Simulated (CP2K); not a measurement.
# GeSiH4OF2 (SMILES [OH][Ge]([F])([F])[SiH3]) at PM3

What is the vertical electron affinity of GeSiH4OF2 at PM3? 

Program for the calculation: CP2K 2026.2.

3 further runs of the same task are left out: 2 that didn't finish, 1 set aside as unsound or not needed.

### 1 The molecule

GeSiH4OF2 has 9 atoms, charge 0, and is taken as a singlet. As SMILES, `[OH][Ge]([F])([F])[SiH3]`. The shape comes from a force field and isn't a relaxed structure. This is one conformer, not always the lowest.

Bond lengths: O1–Ge2 1.748 Å, Ge2–F3 1.771 Å, Ge2–F4 1.819 Å, Ge2–Si5 2.302 Å, O1–H6 0.984 Å, Si5–H7 1.460 Å, Si5–H8 1.443 Å, Si5–H9 1.534 Å. Some angles: O1–Ge2–F3 109.9°, O1–Ge2–F4 106.7°, O1–Ge2–Si5 110.7°, F3–Ge2–F4 110.0°, F3–Ge2–Si5 108.5°, F4–Ge2–Si5 111.0°, Ge2–O1–H6 109.0°, Ge2–Si5–H7 109.4°, Ge2–Si5–H8 108.5°, Ge2–Si5–H9 109.0°.

### 2 Energy and gradient at PM3

Input file qs.inp:

```
&global
   project qs
   run_type ENERGY_FORCE
   print_level MEDIUM
&end global
&force_eval
   method QUICKSTEP
   &dft
      &qs
         method PM3
         eps_default 1.0E-10
         &se
            &coulomb
               cutoff [angstrom] 50
               rc_range [angstrom] 0
            &end coulomb
            &exchange
               cutoff [angstrom] 50
               rc_range [angstrom] 0
            &end exchange
         &end se
      &end qs
      &poisson
         periodic NONE
         poisson_solver ANALYTIC
      &end poisson
      &scf
         scf_guess ATOMIC
         eps_scf 1.0E-06
         max_scf 80
         added_mos 8
         &diagonalization
            algorithm STANDARD
         &end diagonalization
         &mixing
            method DIRECT_P_MIXING
            alpha 0.4
         &end mixing
      &end scf
      &print
         &moments
            periodic F
            reference COM
            max_moment 1
         &end moments
         &mo ON
            energies T
            occupation_numbers T
            ndigits 6
            &each
               qs_scf 0
            &end each
            add_last NUMERIC
         &end mo
         &hirshfeld OFF
         &end hirshfeld
      &end print
   &end dft
   &subsys
      &cell
         abc 14.6 14.4 14.4
         periodic NONE
      &end cell
      &coord
         O      7.974550     9.157500     6.889450
         Ge     7.973850     7.419400     6.708250
         F      7.758350     6.990400     5.003950
         F      9.591550     6.831700     7.297850
         Si     6.260750     6.473700     7.920850
         H      8.049750     9.380200     7.845450
         H      6.330450     5.019800     7.804950
         H      5.008450     7.000000     7.433050
         H      6.418350     6.864400     9.396050
      &end coord
   &end subsys
   &print
      &forces ON
      &end forces
   &end print
&end force_eval
```

The run is started by

```
$ OMP_NUM_THREADS=1 cp2k.psmp -i qs.inp -o qs.out
```

Standard output, cut to the lines that bear on the results:

```text
CP2K| version string:                                       CP2K version 2026.2
[...]
 GLOBAL| Method name                                                        CP2K
[...]
 GLOBAL| Run type                                                   ENERGY_FORCE
[...]
                             - Atoms:                                          9
[...]
                             - Spherical basis functions:                     24
[...]
 Number of electrons:                                                         32
[...]
     1 P_Mix/Diag. 0.40E+00    0.0     0.85894247       -46.9443428830 -4.69E+01
[...]
    18 DIIS/Diag.  0.25E-06    0.0     0.00000051       -51.3865157921 -1.66E-12
  *** SCF run converged in    18 steps ***
  Core-core repulsion energy [eV]:                           1937.81557779677860
  Core Hamiltonian energy [eV]:                             -2372.03208496652951
  Two-electron integral energy [eV]:                        -1928.16339819964378
  Electronic energy [eV]:                                   -3336.11378406635140
  Total energy [eV]:                                        -1398.29820626957257
  Atomic reference energy [eV]:                              1390.31340873645468
  Heat of formation [kcal/mol]:                              -184.13382002938241
[...]
 SE_DIPOLE| Moment [Debye]          2.35256725       0.42552303      -2.72270435
 SE_DIPOLE| Derivative [a.u.]       0.00000000       0.00000000       0.00000000
 ENERGY| Total FORCE_EVAL ( QS ) energy [hartree]            -51.386515792091110
 FORCES| Atomic forces [hartree/bohr]
 FORCES|   Atom     x               y               z               |f|
 FORCES|      1  7.08312393E-03  3.98125568E-02  3.70933760E-02   5.48737540E-02
 FORCES|      2  4.66079116E-02 -5.03530595E-02 -2.33301882E-02   7.24708611E-02
 FORCES|      3  1.28403268E-02  1.00407842E-02  2.81619189E-02   3.25389769E-02
 FORCES|      4 -4.24880173E-02  1.62630868E-02 -2.33182412E-02   5.11220108E-02
 FORCES|      5 -1.37151235E-02 -1.01267556E-02  3.43665384E-02   3.83629346E-02
 FORCES|      6 -1.92613605E-03 -4.36967440E-04 -3.50497190E-02   3.51053236E-02
 FORCES|      7 -4.07995106E-04 -6.45187275E-03 -1.23406602E-03   6.58149230E-03
 FORCES|      8 -8.23480045E-03  3.45929713E-03 -5.01310344E-03   1.02425525E-02
 FORCES|      9  2.40710122E-04 -2.20706969E-03 -1.16765155E-02   1.18857104E-02
 FORCES| Sum     1.05124243E-15  4.78783679E-16 -1.60288449E-15
 FORCES| Total atomic force                                       1.97574876E-15
[...]
```

Wall time 0.26 s (1 thread of Arm Neoverse V1, shared host).

### 3 The doublet anion

Input file run.inp:

```
&GLOBAL
  PROJECT run
  RUN_TYPE ENERGY_FORCE
  PRINT_LEVEL MEDIUM
&END GLOBAL
&FORCE_EVAL
  METHOD QS
  &DFT
    CHARGE -1
    MULTIPLICITY 2
    UNRESTRICTED_KOHN_SHAM T
    &QS
      METHOD PM3
      EPS_DEFAULT 1.0E-10
      &SE
        &COULOMB
          CUTOFF [angstrom] 50
          RC_RANGE [angstrom] 0
        &END COULOMB
        &EXCHANGE
          CUTOFF [angstrom] 50
          RC_RANGE [angstrom] 0
        &END EXCHANGE
      &END SE
    &END QS
    &POISSON
      PERIODIC NONE
      POISSON_SOLVER ANALYTIC
    &END POISSON
    &SCF
      SCF_GUESS ATOMIC
      EPS_SCF 1.0E-06
      MAX_SCF 30
      &OT ON
        MINIMIZER CG
        PRECONDITIONER FULL_ALL
      &END OT
      &OUTER_SCF
        EPS_SCF 1.0E-06
        MAX_SCF 8
      &END OUTER_SCF
    &END SCF
    &PRINT
      &MOMENTS
        PERIODIC F
        REFERENCE COM
        MAX_MOMENT 1
      &END MOMENTS
      &MO_CUBES
        NLUMO 1
        NHOMO -1
        WRITE_CUBE F
      &END MO_CUBES
      &HIRSHFELD OFF
      &END HIRSHFELD
    &END PRINT
  &END DFT
  &SUBSYS
    &CELL
      ABC [angstrom] 14.6 14.4 14.4
      PERIODIC NONE
    &END CELL
    &COORD
      O      7.974550     9.157500     6.889450
      Ge     7.973850     7.419400     6.708250
      F      7.758350     6.990400     5.003950
      F      9.591550     6.831700     7.297850
      Si     6.260750     6.473700     7.920850
      H      8.049750     9.380200     7.845450
      H      6.330450     5.019800     7.804950
      H      5.008450     7.000000     7.433050
      H      6.418350     6.864400     9.396050
    &END COORD
  &END SUBSYS
  &PRINT
    &FORCES ON
    &END FORCES
  &END PRINT
&END FORCE_EVAL
```

The run is started by

```
$ OMP_NUM_THREADS=1 cp2k.psmp -i run.inp -o run.out
```

Standard output, cut to the lines that bear on the results:

```text
CP2K| version string:                                       CP2K version 2026.2
[...]
 GLOBAL| Method name                                                        CP2K
[...]
 GLOBAL| Run type                                                   ENERGY_FORCE
[...]
                             - Atoms:                                          9
[...]
                             - Spherical basis functions:                     24
[...]
 Number of electrons:                                                         17
[...]
     1 OT CG       0.15E+00    0.0     0.15457578       -47.2503099069 -4.73E+01
[...]
     7 OT CG       0.86E+00    0.0     0.00000063       -51.4686747539 -1.51E-09
  *** SCF run converged in     7 steps ***
  Core-core repulsion energy [eV]:                           1937.81557779677860
  Core Hamiltonian energy [eV]:                             -2400.99663554888366
  Two-electron integral energy [eV]:                        -1874.70561513045845
  Electronic energy [eV]:                                   -3338.34944311411300
  Total energy [eV]:                                        -1400.53386531733418
  Atomic reference energy [eV]:                              1390.31340873645468
  Heat of formation [kcal/mol]:                              -235.68934652084261
[...]
 ENERGY| Total FORCE_EVAL ( QS ) energy [hartree]            -51.468674754070882
 FORCES| Atomic forces [hartree/bohr]
 FORCES|   Atom     x               y               z               |f|
 FORCES|      1  6.89313768E-03  4.94333527E-02  3.97592719E-02   6.38120005E-02
 FORCES|      2  4.43540295E-02 -5.13307652E-02 -2.20261707E-02   7.13251679E-02
 FORCES|      3  7.51512420E-03  4.65852666E-03  2.27226008E-02   2.43822795E-02
 FORCES|      4 -3.71815529E-02  1.17781892E-02 -1.86586862E-02   4.32358669E-02
 FORCES|      5  5.72303325E-03  2.51094248E-03  2.14616614E-02   2.23530949E-02
 FORCES|      6 -5.48069734E-03 -4.35992504E-03 -3.44592108E-02   3.51636772E-02
 FORCES|      7 -3.98271955E-03 -9.85259000E-03  1.22837455E-03   1.06978731E-02
 FORCES|      8 -1.39501367E-02  1.44760031E-03 -2.23147212E-03   1.42014552E-02
 FORCES|      9 -3.89021812E-03 -4.28533115E-03 -7.79636888E-03   9.70985210E-03
 FORCES| Sum    -1.11022302E-16  3.81639165E-16 -8.32667268E-17
 FORCES| Total atomic force                                       4.06088354E-16
[...]
```

Wall time 0.99 s (1 thread of Arm Neoverse V1, shared host).

### 4 Summary of results

At PM3:

```
                                                    quantity            value
                             singlet GeSiH4OF2: total energy     -51.38652 Eh
                            singlet GeSiH4OF2: dipole moment           3.62 D
                              singlet GeSiH4OF2: HOMO energy        -10.14 eV
                              singlet GeSiH4OF2: LUMO energy         -2.08 eV
                            singlet GeSiH4OF2: HOMO–LUMO gap          8.05 eV
singlet GeSiH4OF2: heat of formation at this unrelaxed shape  -184.1 kcal/mol
                 singlet GeSiH4OF2: largest force on an atom       3.727 eV/Å
                                 doublet anion: total energy     -51.46867 Eh
    doublet anion: heat of formation at this unrelaxed shape  -235.7 kcal/mol
                     doublet anion: largest force on an atom       3.668 eV/Å
           vertical electron affinity (to the doublet anion)         2.236 eV
```

What this shows: At fixed nuclei the extra electron is bound by 2.24 eV (216 kJ/mol). The largest force (singlet GeSiH4OF2) is 3.73 eV/Å: the shape isn't a stationary point for this species at this level. A minimal valence basis can't be trusted even for the sign of an electron affinity.
